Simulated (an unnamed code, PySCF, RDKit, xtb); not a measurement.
# Solving CHCuFLiSi, step by step, part 2 of 2

Only the formula CHCuFLiSi is given. Aim: find the structure of lowest free energy at 1000 K, then its properties.

xtb, the unnamed code and PySCF; isolated molecules. Earlier steps stand in the parts before.

## (10) c171a at CCSD(T)/def2-TZVP

Input file input.yaml:

```yaml
crystal:
  periodic: [false, false, false]
  atoms:
    - {symbol: C, position_ang: [-0.565430, 1.466914, 1.181100]}
    - {symbol: Cu, position_ang: [2.227642, 1.973459, -0.114974]}
    - {symbol: F, position_ang: [2.890147, 0.345364, 0.372236]}
    - {symbol: Li, position_ang: [1.281870, 0.199820, 1.054609]}
    - {symbol: Si, position_ang: [0.264078, 2.626854, 0.334231]}
    - {symbol: H, position_ang: [-1.404643, 1.024237, 1.703830]}
basis:
  gaussian:
    orbitals: def2-TZVP
correlation:
  method: ccsd_t
  frozen_orbitals: {Cu: 5, H: 0, C: 1, Li: 0, F: 1, Si: 5}
```

On the command line:

```sh
$ dft run input.yaml --threads 2 --pin off --max-ram 4350MiB --events-out events.jsonl --progress --plain --runs-dir runs
```

The log of the run, cut to the lines that bear on the results:

```text
Warning: RAYON_NUM_THREADS=2 ignored (pool sized by the plan → 2); use --threads N
Functional definition: HF
  name "HF"
[...]
1294 factors; integrals over basis functions are off by at most 7.0e-4 eV
[...]
mean field -56416.08489964 eV, -2073.2528798660 hartree, gradient 1.9e-6 eV, S^2 0.000000; 0 other end points of the search recorded, 0 dependent functions left out; unrestricted orbitals would lower it
[...]
12 core orbitals not correlated, not the lowest: weight in the atoms' cores, before any rotation towards them, 1.000 or more for the frozen orbitals, at most 0.000 for the correlated occupied ones
reference -56416.08489964 eV, -2073.2528798660 hartree; 19, 19 occupied and 133, 133 virtual orbitals, 1294 factors
second order -35.14322529 eV of doubles, -0.00000000 eV of singles
cycle   1  -29.80876794 eV  change     5.3e0 eV  update   2.8e-1
[...]
cycle  16  -32.29533229 eV  change    2.5e-5 eV  update   1.3e-5
perturbative correction -1.30925214 eV, -0.0481141287 hartree
Total energy: -56449.68948407 eV, -2074.4878255658 hartree
```

Wall time 1.7 min (2 threads of Intel Xeon at 2.50GHz (Skylake/Cascade Lake), shared host); peak memory 1.6 GiB.

For c078a, c171a the log finds that unrestricted Hartree-Fock orbitals lie lower, a sign to watch the closed-shell reference there.

## (11) The ranking

Energies in kcal/mol from c078a; G adds the thermal terms to the CCSD(T)/def2-TZVP energy.

| label | SMILES | spin | B3LYP/6-31G* | HF/def2-TZVP | MP2/def2-TZVP | CCSD(T)/def2-TZVP | G | share at equilibrium | T1 |
| --- | --- | --- | --- | --- | --- | --- | --- | --- | --- |
| c078a | [CH]1[Si]2[Li]3[F][Cu]132 ‡ | singlet | 0.0 | 0.0 | 0.0 | 0.0 | 0.0 | 100.0 % | 0.024 |
| c171a | [CH]1[Si][Cu]2[F][Li]12 ‡ | singlet | 23.3 | 6.9 | 22.6 | 15.4 | 16.5 | < 0.1 % | 0.025 |

‡ marks the bonded skeleton alone, with all bonds drawn single: no Lewis structure was assigned that passes a check against the bond lengths.

Lowest found: c078a, `[CH]1[Si]2[Li]3[F][Cu]132` ‡, a singlet of point group Cs. Bond lengths: C1–Cu2 1.852 Å, Cu2–F3 1.857 Å, Cu2–Li4 2.349 Å, F3–Li4 1.692 Å, C1–Si5 1.696 Å, Cu2–Si5 2.320 Å, C1–H6 1.085 Å. Some angles: C1–Cu2–F3 163.4°, C1–Cu2–Li4 117.8°, C1–Cu2–Si5 46.3°, F3–Cu2–Li4 45.6°, F3–Cu2–Si5 117.0°, Li4–Cu2–Si5 71.5°, Cu2–C1–Si5 81.6°, Cu2–F3–Li4 82.7°, Cu2–Li4–F3 51.7°, C1–Si5–Cu2 52.1°.

```xyz
6

C    -0.9736    1.6456   -1.2484
Cu   -0.9597   -0.1699   -0.8836
F    -1.3978   -1.8620   -0.2563
Li   -2.7151   -1.0384    0.4131
Si   -2.3952    1.5661   -0.3270
H    -0.2320    2.1826   -1.8311
```

‡ marks the bonded skeleton alone, with all bonds drawn single: no Lewis structure was assigned that passes a check against the bond lengths.

## (12) Density, orbitals and dipole (PBE0/def2-TZVPD)

Input file input.yaml:

```yaml
crystal:
  periodic: [false, false, false]
  atoms:
    - {symbol: C, position_ang: [-0.973596, 1.645623, -1.248437]}
    - {symbol: Cu, position_ang: [-0.959737, -0.169852, -0.883555]}
    - {symbol: F, position_ang: [-1.397758, -1.861988, -0.256293]}
    - {symbol: Li, position_ang: [-2.715123, -1.038429, 0.413117]}
    - {symbol: Si, position_ang: [-2.395227, 1.566068, -0.326994]}
    - {symbol: H, position_ang: [-0.232006, 2.182553, -1.831092]}
basis:
  gaussian: {orbitals: def2-TZVPD}
hamiltonian: {xc: pbe0}
output: {forces: true, orbitals: {seedname: orbitals}}
```

On the command line:

```sh
$ dft run input.yaml --threads 2 --pin off --max-ram 4350MiB --events-out events.jsonl --progress --plain --runs-dir runs
```

The log of the run, cut to the lines that bear on the results:

```text
Warning: RAYON_NUM_THREADS=2 ignored (pool sized by the plan → 2); use --threads N
Functional definition: PBE0
  name "PBE0"
[...]
1431 factors; their error is unknown
[...]
mean field -56481.85666315 eV, -2075.6699475933 hartree, gradient 1.3e-5 eV, S^2 0.000000; 0 other end points of the search recorded, 0 dependent functions left out
[...]
reference -56481.85670365 eV, -2075.6699490815 hartree; 31, 31 occupied and 163, 163 virtual orbitals, 1431 factors
Total energy: -56481.85670365 eV, -2075.6699490815 hartree
Atom 0 at    -0.973596     1.645623    -1.248437 Å, force    -0.634299     0.857496     0.227295 eV/Å
Atom 1 at    -0.959737    -0.169852    -0.883555 Å, force     0.646430    -0.445102    -0.319989 eV/Å
Atom 2 at    -1.397758    -1.861988    -0.256293 Å, force    -0.092327    -0.429146     0.147148 eV/Å
Atom 3 at    -2.715123    -1.038429     0.413117 Å, force    -0.270696    -0.077739     0.188364 eV/Å
Atom 4 at    -2.395227     1.566068    -0.326994 Å, force     0.349825     0.245811    -0.273286 eV/Å
Atom 5 at    -0.232006     2.182553    -1.831092 Å, force     0.001066    -0.151321     0.030468 eV/Å
Dipole moment:    -0.481909    -0.360834     0.381235 e Å
```

Wall time 12 s (2 threads of Intel Xeon at 2.50GHz (Skylake/Cascade Lake), shared host); peak memory 0.58 GiB.

## (13) Frequencies after a tight-binding relaxation (GFN2-xTB)

Input file start.xyz:

```xyz
6
c078a
C     -0.973596     1.645623    -1.248437
Cu    -0.959737    -0.169852    -0.883555
F     -1.397758    -1.861988    -0.256293
Li    -2.715123    -1.038429     0.413117
Si    -2.395227     1.566068    -0.326994
H     -0.232006     2.182553    -1.831092
```

On the command line:

```sh
$ xtb start.xyz --gfn 2 --ohess tight
```

The log of the run, cut to the lines that bear on the results:

```text
* xtb version 6.7.1
[...]
          :  # basis functions                  33          :
[...]
          :  # electrons                        28          :
[...]
          :  Hamiltonian                  GFN2-xTB          :
[...]
          :  net charge                          0          :
          :  unpaired electrons                  0          :
[...]
   *** convergence criteria satisfied after 17 iterations ***
[...]
   *** GEOMETRY OPTIMIZATION CONVERGED AFTER 10 ITERATIONS ***
[...]
   *** convergence criteria satisfied after 3 iterations ***
[...]
         ::                     SUMMARY                     ::
         :::::::::::::::::::::::::::::::::::::::::::::::::::::
         :: total energy             -13.261218416642 Eh    ::
         :: gradient norm              0.000253857142 Eh/a0 ::
         :: HOMO-LUMO gap              2.069178342872 eV    ::
         ::.................................................::
         :: SCC energy               -13.333834840356 Eh    ::
         :: -> isotropic ES            0.066142948699 Eh    ::
         :: -> anisotropic ES          0.003766656942 Eh    ::
         :: -> anisotropic XC         -0.020747917545 Eh    ::
         :: -> dispersion             -0.003997206504 Eh    ::
         :: repulsion energy           0.072616423715 Eh    ::
         :: add. restraining           0.000000000000 Eh    ::
         :: total charge              -0.000000000000 e     ::
         :::::::::::::::::::::::::::::::::::::::::::::::::::::
[...]
        14        2.0000           -0.2870440              -7.8109 (HOMO)
        15                         -0.2110026              -5.7417 (LUMO)
[...]
     #   Z          covCN         q      C6AA      α(0)
     1   6 C        2.665    -0.314    36.808     9.927
     2  29 Cu       2.808     0.144   147.046    27.612
     3   9 F        1.247    -0.525    15.192     4.606
     4   3 Li       2.083     0.402    36.230    18.205
     5  14 Si       2.344     0.242   188.900    29.796
     6   1 H        0.926     0.051     2.304     2.374
[...]
          | TOTAL ENERGY              -13.261218416599 Eh   |
          | TOTAL ENTHALPY            -13.235708973494 Eh   |
          | TOTAL FREE ENERGY         -13.276241069761 Eh   |
          | GRADIENT NORM               0.000253671175 Eh/α |
[...]
```

## (14) Electronic excitations (TD-CAM-B3LYP/def2-SVPD)

An in-house driver calls PySCF's response routines at TD-CAM-B3LYP/def2-SVPD; it has no typed input.

The log of the run:

```text
coarse grid: 31888 points
cycle   1  E = -2075.0860209859  dE =  4.820e-01  |g| = 2.262e+00  |ddm| = 3.462e+00
cycle   2  E = -2074.1646864737  dE =  9.213e-01  |g| = 2.947e+00  |ddm| = 4.621e+00
cycle   3  E = -2075.7386884520  dE = -1.574e+00  |g| = 2.757e-01  |ddm| = 3.202e+00
cycle   4  E = -2075.7487164341  dE = -1.003e-02  |g| = 1.394e-01  |ddm| = 3.061e-01
cycle   5  E = -2075.7526495192  dE = -3.933e-03  |g| = 3.431e-02  |ddm| = 1.567e-01
cycle   6  E = -2075.7529234144  dE = -2.739e-04  |g| = 1.603e-02  |ddm| = 4.104e-02
cycle   7  E = -2075.7529712980  dE = -4.788e-05  |g| = 8.061e-03  |ddm| = 1.688e-02
cycle   8  E = -2075.7529872466  dE = -1.595e-05  |g| = 3.220e-03  |ddm| = 1.208e-02
cycle   9  E = -2075.7529899334  dE = -2.687e-06  |g| = 8.068e-04  |ddm| = 7.264e-03
final grid: 64000 points
cycle  10  E = -2075.7530491455  dE =  2.022e-07  |g| = 1.870e-03  |ddm| = 2.871e-03
cycle  11  E = -2075.7530468270  dE =  2.319e-06  |g| = 4.540e-03  |ddm| = 6.002e-03
cycle  12  E = -2075.7530496588  dE = -2.832e-06  |g| = 9.041e-05  |ddm| = 4.217e-03
cycle  13  E = -2075.7530496627  dE = -3.851e-09  |g| = 5.516e-05  |ddm| = 1.523e-04
cycle  14  E = -2075.7530496649  dE = -2.274e-09  |g| = 2.078e-05  |ddm| = 1.383e-04
cycle  15  E = -2075.7530496655  dE = -5.321e-10  |g| = 6.009e-06  |ddm| = 8.559e-05
converged SCF energy = -2075.7530496655

Static polarisability (au): isotropic 74.291, principal 59.402 76.668 86.802

Singlet excitations
state   eV       nm        f      main configurations
  1   2.3075    537.3   0.00222   H->L 0.90
  2   3.7045    334.7   0.00121   H->L+2 0.43, H-2->L 0.41
  3   4.0008    309.9   0.02908   H-1->L 0.75
  4   4.2980    288.5   0.02155   H->L+1 0.82
  5   4.6748    265.2   0.05741   H-5->L 0.29, H->L+2 0.23, H-2->L 0.18
  6   4.7757    259.6   0.00116   H-2->L+2 0.66, H-2->L+4 0.12
  7   4.9254    251.7   0.01213   H->L+3 0.48, H-4->L 0.14, H-2->L+2 0.10
  8   4.9629    249.8   0.01070   H-4->L 0.67, H->L+3 0.14

Triplet excitations (Tamm-Dancoff, eV): 2.0420 2.6412 3.1093
```

The roots found:

| excited state | energy (eV) | strength |
| --- | --- | --- |
| 1 | 2.308 | 0.0022 |
| 2 | 3.704 | 0.0012 |
| 3 | 4.001 | 0.0291 |
| 4 | 4.298 | 0.0215 |
| 5 | 4.675 | 0.0574 |
| 6 | 4.776 | 0.0012 |
| 7 | 4.925 | 0.0121 |
| 8 | 4.963 | 0.0107 |

## (15) NMR shieldings (GIAO PBE0/pcSseg-1)

An in-house driver calls PySCF's response routines at GIAO PBE0/pcSseg-1; it has no typed input.

The log of the run:

```text
coarse grid: 31888 points
cycle   1  E = -2072.9777419605  dE =  2.225e+00  |g| = 5.108e+00  |ddm| = 2.728e+00
cycle   2  E = -2064.3483991531  dE =  8.629e+00  |g| = 9.864e+00  |ddm| = 7.314e+00
cycle   3  E = -2075.0642326118  dE = -1.072e+01  |g| = 1.933e+00  |ddm| = 6.396e+00
cycle   4  E = -2075.0944326998  dE = -3.020e-02  |g| = 1.003e+00  |ddm| = 1.509e+00
cycle   5  E = -2075.3774398971  dE = -2.830e-01  |g| = 3.010e-01  |ddm| = 1.125e+00
cycle   6  E = -2075.3771005202  dE =  3.394e-04  |g| = 2.988e-01  |ddm| = 4.870e-01
cycle   7  E = -2075.4016454465  dE = -2.454e-02  |g| = 6.465e-02  |ddm| = 3.020e-01
cycle   8  E = -2075.4024812995  dE = -8.359e-04  |g| = 1.489e-02  |ddm| = 4.535e-02
cycle   9  E = -2075.4025094233  dE = -2.812e-05  |g| = 1.753e-03  |ddm| = 1.050e-02
cycle  10  E = -2075.4025102111  dE = -7.879e-07  |g| = 5.769e-04  |ddm| = 2.398e-03
final grid: 64000 points
cycle  11  E = -2075.4025547306  dE =  1.080e-07  |g| = 1.858e-03  |ddm| = 1.050e-03
cycle  12  E = -2075.4025517283  dE =  3.002e-06  |g| = 6.286e-03  |ddm| = 2.833e-03
cycle  13  E = -2075.4025550191  dE = -3.291e-06  |g| = 1.582e-04  |ddm| = 2.220e-03
cycle  14  E = -2075.4025550235  dE = -4.345e-09  |g| = 5.041e-05  |ddm| = 1.355e-04
cycle  15  E = -2075.4025550239  dE = -4.738e-10  |g| = 3.560e-05  |ddm| = 6.718e-05
cycle  16  E = -2075.4025550243  dE = -3.620e-10  |g| = 5.530e-06  |ddm| = 2.952e-05
converged SCF energy = -2075.4025550243

GIAO shielding tensors (ppm)
atom      isotropic    diamagn.    paramagn.     s11        s22        s33       span
  0 C       13.721     257.700    -243.979   -157.977    -34.901    234.041    392.018
  1 Cu     637.285    2408.399   -1771.114   -286.942    395.441   1803.358   2090.300
  2 F      397.601     469.294     -71.694    325.453    353.975    513.375    187.922
  3 Li      90.150     100.030      -9.880     81.110     90.515     98.825     17.716
  4 Si     316.048     881.735    -565.687     91.837    107.678    748.630    656.792
  5 H       27.640      30.264      -2.624     20.111     22.532     40.276     20.165
```

Isotropic shieldings (absolute, not shifts):

| atoms | shielding (ppm) |
| --- | --- |
| C1 | 13.7 |
| Cu2 | 637.3 |
| F3 | 397.6 |
| Li4 | 90.2 |
| Si5 | 316.0 |
| H6 | 27.64 |

## (16) The cation at the same geometry (PBE0/def2-TZVPD)

Input file input.yaml:

```yaml
crystal:
  periodic: [false, false, false]
  atoms:
    - symbol: C
      position_ang: [-0.973596, 1.645623, -1.248437]
    - symbol: Cu
      position_ang: [-0.959737, -0.169852, -0.883555]
    - symbol: F
      position_ang: [-1.397758, -1.861988, -0.256293]
    - symbol: Li
      position_ang: [-2.715123, -1.038429, 0.413117]
    - symbol: Si
      position_ang: [-2.395227, 1.566068, -0.326994]
    - symbol: H
      position_ang: [-0.232006, 2.182553, -1.831092]
basis:
  gaussian: {orbitals: def2-TZVPD}
magnetization: {spin_polarized: true, initial_magnetization: 1}
total_charge: 1
hamiltonian: {xc: {name: PBE0}}
```

On the command line:

```sh
$ dft run input.yaml --threads 2 --pin off --max-ram 4350MiB --events-out events.jsonl --progress --plain --runs-dir runs
```

The log of the run:

```text
Warning: RAYON_NUM_THREADS=2 ignored (pool sized by the plan → 2); use --threads N
[... 2 set-up lines as earlier in the session ...]
  parameter a = 0.25
  parameter kappa = 0.804
  parameter beta = 0.06672455060314922
  exchange = (1 - a)*pbe_x(kappa = kappa, mu = beta*pi^2/3) + a*exact_x
  correlation = pbe_c(beta = beta)
1431 factors; their error is unknown
mean field evaluation 1: about -56432.5795 eV, gradient 1.2e2 eV
mean field evaluation 2: about -55086.8952 eV, gradient 4.6e2 eV
mean field evaluation 4: about -56465.6121 eV, gradient 3.1e1 eV
mean field evaluation 8: about -56473.5298 eV, gradient 1.1e1 eV
mean field evaluation 16: about -56474.1191 eV, gradient 1.6e-1 eV
mean field evaluation 32: about -56473.8912 eV, gradient 1.7e0 eV
mean field -56474.11917040 eV, -2075.3855999793 hartree, gradient 4.3e-5 eV, S^2 0.756234; 2 other end points of the search recorded, 0 dependent functions left out
reference -56474.11921029 eV, -2075.3856014453 hartree; 31, 30 occupied and 163, 164 virtual orbitals, 1431 factors
Total energy: -56474.11921029 eV, -2075.3856014453 hartree
```

Wall time 21 s (2 threads of Intel Xeon at 2.50GHz (Skylake/Cascade Lake), shared host); peak memory 0.75 GiB.

Difference from the parent: 7.74 eV.

## (17) The anion at the same geometry (PBE0/def2-TZVPD)

Input file input.yaml:

```yaml
crystal:
  periodic: [false, false, false]
  atoms:
    - {symbol: C, position_ang: [-0.973596, 1.645623, -1.248437]}
    - {symbol: Cu, position_ang: [-0.959737, -0.169852, -0.883555]}
    - {symbol: F, position_ang: [-1.397758, -1.861988, -0.256293]}
    - {symbol: Li, position_ang: [-2.715123, -1.038429, 0.413117]}
    - {symbol: Si, position_ang: [-2.395227, 1.566068, -0.326994]}
    - {symbol: H, position_ang: [-0.232006, 2.182553, -1.831092]}
basis:
  gaussian:
    orbitals: def2-TZVPD
total_charge: -1
magnetization:
  spin_polarized: true
  initial_magnetization: 1
hamiltonian:
  xc: pbe0
scf:
  lower_state_search: "off"
```

On the command line:

```sh
$ dft run input.yaml --threads 2 --pin off --max-ram 4350MiB --events-out events.jsonl --progress --plain --runs-dir runs
```

The log of the run, cut to the lines that bear on the results:

```text
Warning: RAYON_NUM_THREADS=2 ignored (pool sized by the plan → 2); use --threads N
[... 2 set-up lines as earlier in the session ...]
[...]
1431 factors; their error is unknown
[...]
mean field -56482.35433099 eV, -2075.6882365492 hartree, gradient 4.5e-6 eV, S^2 0.755625; 0 other end points of the search recorded, 0 dependent functions left out
reference -56482.35437446 eV, -2075.6882381467 hartree; 32, 31 occupied and 162, 163 virtual orbitals, 1431 factors
Total energy: -56482.35437446 eV, -2075.6882381467 hartree
Checks for a lower state left out: stability, starts, cluster_reference, orbital_swaps, neighbouring_geometries, increment
```

Wall time 11 s (2 threads of Intel Xeon at 2.50GHz (Skylake/Cascade Lake), shared host); peak memory 0.66 GiB.

Parent less the species with the added electron: 0.50 eV.

## (18) The triplet at the same geometry (PBE0/def2-TZVPD)

Changes to input.yaml since step 17:

```diff
@@ -12,9 +12,6 @@
     orbitals: def2-TZVPD
-total_charge: -1
 magnetization:
   spin_polarized: true
-  initial_magnetization: 1
+  initial_magnetization: 2
 hamiltonian:
-  xc: pbe0
-scf:
-  lower_state_search: "off"
+  xc: {name: PBE0}
```

On the command line:

```sh
$ dft run input.yaml --threads 2 --pin off --max-ram 4350MiB --events-out events.jsonl --progress --plain --runs-dir runs
```

The log of the run, cut to the lines that bear on the results:

```text
Warning: RAYON_NUM_THREADS=2 ignored (pool sized by the plan → 2); use --threads N
[... 7 set-up lines as earlier in the session ...]
1431 factors; their error is unknown
mean field evaluation 1: about -56462.7431 eV, gradient 6.0e1 eV
mean field evaluation 2: about -56232.9964 eV, gradient 2.8e2 eV
mean field evaluation 4: about -56475.0047 eV, gradient 4.3e1 eV
mean field evaluation 8: about -56479.2710 eV, gradient 2.6e0 eV
mean field evaluation 16: about -56479.7428 eV, gradient 7.7e-2 eV
mean field evaluation 32: about -56479.8514 eV, gradient 1.6e0 eV
mean field -56479.86746336 eV, -2075.5968458491 hartree, gradient 1.7e-5 eV, S^2 2.012225; 4 other end points of the search recorded, 0 dependent functions left out
reference -56479.86751206 eV, -2075.5968476388 hartree; 32, 30 occupied and 162, 164 virtual orbitals, 1431 factors
Total energy: -56479.86751206 eV, -2075.5968476388 hartree
```

Run time: 30 s. Hardware: 2 threads of Intel Xeon at 2.50GHz (Skylake/Cascade Lake), shared host; peak memory 0.81 GiB.

It lies 1.99 eV above the singlet.

## (19) Results

What follows sums up all 2 parts.

| quantity | value |
| --- | --- |
| lowest structure found | [CH]1[Si]2[Li]3[F][Cu]132 ‡, singlet, Cs |
| next finalist | [CH]1[Si][Cu]2[F][Li]12 ‡, singlet, 16.5 kcal/mol higher in G |
| share at equilibrium, among the finalists | 100.0 % |
| funnel | 65 starts, 40 minima at GFN2-xTB, 14 screening runs, 4 relaxed, 2 ranked |
| harmonic wavenumbers, lowest and highest (B3LYP/6-31G*) | 28 and 3231 cm⁻¹ |
| rotational constants, same geometry | 0.2356, 0.09007, 0.06516 cm⁻¹ |
| dipole moment (PBE0/def2-TZVPD) | 3.42 D |
| HOMO energy (PBE0/def2-TZVPD) | -5.86 eV |
| LUMO energy (PBE0/def2-TZVPD) | -1.91 eV |
| HOMO–LUMO gap (PBE0/def2-TZVPD) | 3.95 eV |
| lowest excitation (TD-CAM-B3LYP/def2-SVPD) | 2.31 eV (f = 0.002) |
| strongest of the states computed, same level | 4.67 eV (f = 0.057) |
| lowest triplet excitation, same level, Tamm-Dancoff | 2.04 eV |
| vertical ionisation energy | 7.74 eV |
| vertical electron affinity | 0.50 eV |
| vertical triplet less singlet | +1.99 eV |

**Reading.** `[CH]1[Si]2[Li]3[F][Cu]132` ‡ comes out lowest. The margin of 16.5 kcal/mol over the next finalist is beyond the usual error of the last level; it says nothing of structures that weren't ranked. B3LYP/6-31G*, HF/def2-TZVP and MP2/def2-TZVP already put its bonding pattern lowest among the structures in one piece. A large T1 diagnostic among the finalists warns that one reference determinant may not suffice. It concerns: the winner; the finalist [CH]1[Si][Cu]2[F][Li]12 ‡ (singlet). The search is not exhaustive (a finite list of starts, one conformer a finalist), so a lower isomer can't be ruled out. Patterns outside the rules of the enumeration were met only by chance. Bonds to the alkali or alkaline-earth atom are largely ionic, and its place along soft bends is ill-defined.

‡ marks the bonded skeleton alone, with all bonds drawn single: no Lewis structure was assigned that passes a check against the bond lengths.
